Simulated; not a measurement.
# LuBr5: a trial structure relaxed, part 2 of 2

Where does this trial cell of LuBr5 go when cell and atoms are let free?

DFT PBE, scalar-relativistic, plane waves, PAW. The steps go on from the part before.

## (4) Full relaxation

The end of the coarse run is made exact in the group found at a tolerance of 0.06 Å and reduced to its primitive cell.

Input file input.yaml:

```yaml
crystal:
  lattice:
    - [5.7718796295, 0.0, 0.0]
    - [-2.8859398148, 4.9985943868, 0.0]
    - [0.0, 0.0, 7.8078353906]
  atoms:
    - { symbol: Lu, position: [0.0, 0.0, 0.3939087916] }
    - { symbol: Br, position: [0.6666666667, 0.3333333333, 0.5346927474] }
    - { symbol: Br, position: [0.4989916084, 0.5010083916, 0.1480290799] }
    - { symbol: Br, position: [0.4989916084, 0.9979832168, 0.1480290799] }
    - { symbol: Br, position: [0.0020167832, 0.5010083916, 0.1480290799] }
    - { symbol: Br, position: [0.0, 0.0, 0.7138805212] }
basis:
  ecutwfc: 420
kpoints:
  mp_grid: { grid: [6, 6, 6] }
hamiltonian:
  xc: pbe
scf:
  occupations: { method: gaussian, width: 0.1 }
output:
  forces: true
  stress: true
  eigenvalues: true
relax:
  adjacent_minimum: "off"
  f_tol: 0.01
  max_steps: 80
  cell: { stress_tol: 0.05 }
```

Command:

```sh
$ dft run input.yaml --threads 1 --pin off --max-ram 2560MiB --backend cpu --events-out ev --progress --plain --runs-dir out
```

Output, cut to the lines that bear on the results:

```text
Warning: RAYON_NUM_THREADS=1 ignored (pool sized by the plan → 1); use --threads N
[...]
Pseudopotentials: kind: paw
Pseudopotential: Lu, paw, valence charge 25, recommended cutoff 420 eV (normal), Lu.paw
Pseudopotential: Br, paw, valence charge 7, recommended cutoff 420 eV (normal), Br.paw
Functional definition: PBE
[...]
Crystal: 6 atoms, lattice volume = 225.266 Å³
Basis set: ecut = 420 eV, 4431 PW (Γ), exchange–correlation on 80×80×108 points (8 copies of the dense FFT grid, shifted against one another)
Bands: 36, of which v1, the nominal top of the filled ones, is band 30 counted from 1 (29 counted from 0)
Symmetry: 6 space group operations
Space group: P3m1 (ITA 156), of the structure as read, at distance tolerance 6.1e-5 Å
k-points: 34 of 216 (time reversal used)
[...]
       -0.000000       0.000000       0.007358
  P = ⅓ Tr σ = -0.0042 GPa (-0.042 kbar)
--- Band table (eV; the first three rows and the last of 34) ---
[...]
--- Relaxed structure (1 steps of the walk, 1 accepted, 1 SCFs on fresh bases) ---
  F+E_penalty+E_count = -28651.41686903 eV   max|allowed force component| = 6.131e-3 eV/Å   (the final SCF, on the basis selected at the relaxed cell)
  cell:  # Å, volume = 225.2661 Å³
    - [5.7718796295387325, 2.8867519069190542e-11, 0.0]
    - [-2.8859398147943662, 4.998594386752022, 0.0]
    - [0.0, 0.0, 7.8078353906]
  atoms:
    - { symbol: Lu, position: [-1.3074675087933518e-17, 0.0, 0.39390879160000003] }
    - { symbol: Br, position: [0.6666666666666667, 0.33333333333333337, 0.5346927474000001] }
    - { symbol: Br, position: [0.4989916084, 0.5010083916, 0.14802907990000003] }
    - { symbol: Br, position: [0.49899160840000006, 0.9979832168000002, 0.14802907990000003] }
    - { symbol: Br, position: [0.002016783199999983, 0.5010083916000001, 0.14802907990000003] }
    - { symbol: Br, position: [-1.3074675087933518e-17, 0.0, 0.7138805212000001] }
```

It took 50 s on 1 thread of Arm Neoverse V2, shared host; peak memory 0.52 GiB.

Step by step:

| step | E - E(step 1) (eV/cell) | largest force component (eV/Å) | pressure (GPa) | volume (Å³) |
| --- | --- | --- | --- | --- |
| 1 | 0.0000 | 0.0061 | 0.00 | 225.27 |
| 2 | 0.0000 | 0.0061 | 0.00 | 225.27 |

Step 1 is the start. Step 2 repeats the geometry before it on a plane-wave basis chosen anew for that cell, so its energy need not be comparable with the rows above.

|  | before | after | change |
| --- | --- | --- | --- |
| a (Å) | 5.772 | 5.772 | 0.0 % |
| b (Å) | 5.772 | 5.772 | 0.0 % |
| c (Å) | 7.808 | 7.808 | 0.0 % |
| volume (Å³/atom) | 37.54 | 37.54 | 0.0 % |
| shortest distance (Å) | 2.498 | 2.498 | 0.0 % |
| space group (0.01 Å) | P3m1 | P3m1 | same |

Forces and stress were held to the start's 6 operations: a distortion of lower symmetry was not tested.

## (5) Summary of results

This closing draws on all 2 parts. Changes of volume or cell count from the first structure of part 1.

| quantity | value |
| --- | --- |
| symmetry at the end (tolerance 0.05 Å) | space group P3m1 (No. 156) |
| conventional cell | a = 5.772 Å, b = 5.772 Å, c = 7.808 Å, α = 90.00°, β = 90.00°, γ = 120.00° |
| volume | 37.54 Å³/atom |
| energy over the elements | -0.51 eV/atom |
| gap on the mesh | none (metal) |

**Reading.** The space group P3m1 (No. 156) is kept, and the volume per atom shrinks by 2.8 % from the first guess. It lies below the elements, which doesn't yet make it stable: competing phases were not computed in this session. No finished test with a distortion of lower symmetry is shown, so the end may be a saddle point. Spin-orbit coupling is left out for Lu. Layers here are held mostly by dispersion, which this level lacks, so their spacing and the stiffness across them are unreliable there.
